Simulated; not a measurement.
# La2S3: one candidate of a structure search, part 2 of 2

Where does this trial cell of La2S3 go when cell and atoms are let free?

DFT PBE, scalar-relativistic, plane waves, PAW.

## (4) Full relaxation

The end of the coarse run is made exact in the group found at a tolerance of 0.06 Å and reduced to its primitive cell.

Contents of input.yaml:

```yaml
crystal:
  lattice:
    - [5.2998331968, 0.0, 0.0]
    - [-2.6499165984, 4.5897901842, 0.0]
    - [0.0, 0.0, 6.8463212264]
  atoms:
    - { symbol: La, position: [0.0, 0.0, 0.780161887] }
    - { symbol: La, position: [0.0, 0.0, 0.219838113] }
    - { symbol: S, position: [0.5, 0.0, 0.0] }
    - { symbol: S, position: [0.0, 0.5, 0.0] }
    - { symbol: S, position: [0.5, 0.5, 0.0] }
basis:
  ecutwfc: 420
kpoints:
  mp_grid: { grid: [12, 12, 6] }
hamiltonian:
  xc: pbe
scf:
  occupations: { method: gaussian, width: 0.1 }
output:
  forces: true
  stress: true
  eigenvalues: true
relax:
  adjacent_minimum: "off"
  f_tol: 0.01
  max_steps: 80
  cell: { stress_tol: 0.05 }
```

Command:

```
$ dft run input.yaml --threads 1 --pin off --max-ram 2560MiB --backend cpu --events-out ev --progress --plain --runs-dir out
```

The log of the run, cut to the lines that bear on the results:

```text
Warning: RAYON_NUM_THREADS=1 ignored (pool sized by the plan → 1); use --threads N
[...]
Pseudopotentials: kind: paw
Pseudopotential: La, paw, valence charge 11, recommended cutoff 420 eV (normal), La.paw
Pseudopotential: S, paw, valence charge 6, recommended cutoff 420 eV (normal), S.paw
Functional definition: PBE
[...]
Crystal: 5 atoms, lattice volume = 166.538 Å³
Basis set: ecut = 420 eV, 3245 PW (Γ), exchange–correlation on 72×72×96 points (8 copies of the dense FFT grid, shifted against one another)
Bands: 25, of which v1, the nominal top of the filled ones, is band 20 counted from 1 (19 counted from 0)
Symmetry: 24 space group operations
Space group: P6/mmm (ITA 191), of the structure as read, at distance tolerance 5.5e-5 Å
k-points: 76 of 864
[...]
SCF iter   1: F=—  HF=-15209.439774 eV  |F-HF|=—  |Δ(HF+E_count)|=         —  Δρ=9.70e-3  dr2=7.84e-1  ethr=1.77e-3  ⟨swp⟩=8.5  Hψ=10426  notcnv=0
[...]
--- Stress (GPa, compression-positive) ---
       -0.023837       0.000000       0.000000
       -0.000000      -0.023837       0.000000
        0.000000       0.000000       0.010996
  P = ⅓ Tr σ = -0.0122 GPa (-0.122 kbar)
--- Band table (eV; the first three rows and the last of 76) ---
[... band rows left out ...]
[...]
--- Relaxed structure (3 steps of the walk, 2 accepted, 1 SCFs on fresh bases) ---
  F+E_penalty+E_count = -15209.31138146 eV   max|allowed force component| = 3.130e-3 eV/Å   (the final SCF, on the basis selected at the relaxed cell)
  cell:  # Å, volume = 166.7921 Å³
    - [5.2975548237947, 0.0, 0.0]
    - [-2.64877741189735, 4.5878170553470055, 0.0]
    - [0.0, 0.0, 6.862681730758562]
  atoms:
    - { symbol: La, position: [-4.231735730758655e-39, -1.3659237029905497e-39, 0.7815799702660337] }
    - { symbol: La, position: [-4.231735730758655e-39, -1.3659237029905497e-39, 0.21842002973396632] }
    - { symbol: S, position: [0.5, -1.3659237029905497e-39, 0.0] }
    - { symbol: S, position: [-2.7755575615628914e-17, 0.49999999999999994, 0.0] }
    - { symbol: S, position: [0.5, 0.49999999999999994, 0.0] }
```

Run time: 4 min. Hardware: 1 thread of Arm Neoverse N1, shared host; peak memory 0.57 GiB.

Step by step:

```
step  energy from step 1 (eV/cell)  largest force component (eV/Å)  pressure (GPa)  volume (Å³)
   1                        0.0000                          0.0945           -0.13       166.54
   2                        0.0022                          0.1864            0.18       167.33
   3                       -0.0009                          0.0031           -0.01       166.79
   4                       -0.0009                          0.0031           -0.01       166.79
```

Step 1 is the start. Step 4 repeats the geometry before it on a plane-wave basis chosen anew for that cell, so its energy need not be comparable with the rows above. Step 2 was tried and not accepted.

|  | before | after | change |
| --- | --- | --- | --- |
| a (Å) | 5.300 | 5.298 | 0.0 % |
| b (Å) | 5.300 | 5.298 | 0.0 % |
| c (Å) | 6.846 | 6.863 | +0.2 % |
| volume (Å³/atom) | 33.31 | 33.36 | +0.2 % |
| shortest distance (Å) | 2.650 | 2.649 | 0.0 % |
| space group (0.01 Å) | P6/mmm | P6/mmm | same |

The run keeps the 24 symmetry operations of the start, so it could not have lowered the symmetry.

## (5) Results

The summary covers parts 1 to 2. Changes of volume or cell count from the first structure of part 1.

| quantity | value |
| --- | --- |
| symmetry at the end (tolerance 0.05 Å) | space group P6/mmm (No. 191) |
| conventional cell | a = 5.298 Å, b = 5.298 Å, c = 6.863 Å, α = 90.00°, β = 90.00°, γ = 120.00° |
| volume | 33.36 Å³/atom |
| energy over the elements | -0.59 eV/atom |
| gap on the mesh | none (metal) |

In words: The space group P6/mmm (No. 191) is kept, and the volume per atom grows by 3.1 % from the first guess. It lies below the elements, which doesn't yet make it stable: competing phases were not computed in this session. No finished test with a distortion of lower symmetry is shown, so the end may be a saddle point. The runs treat La without spin-orbit coupling. 
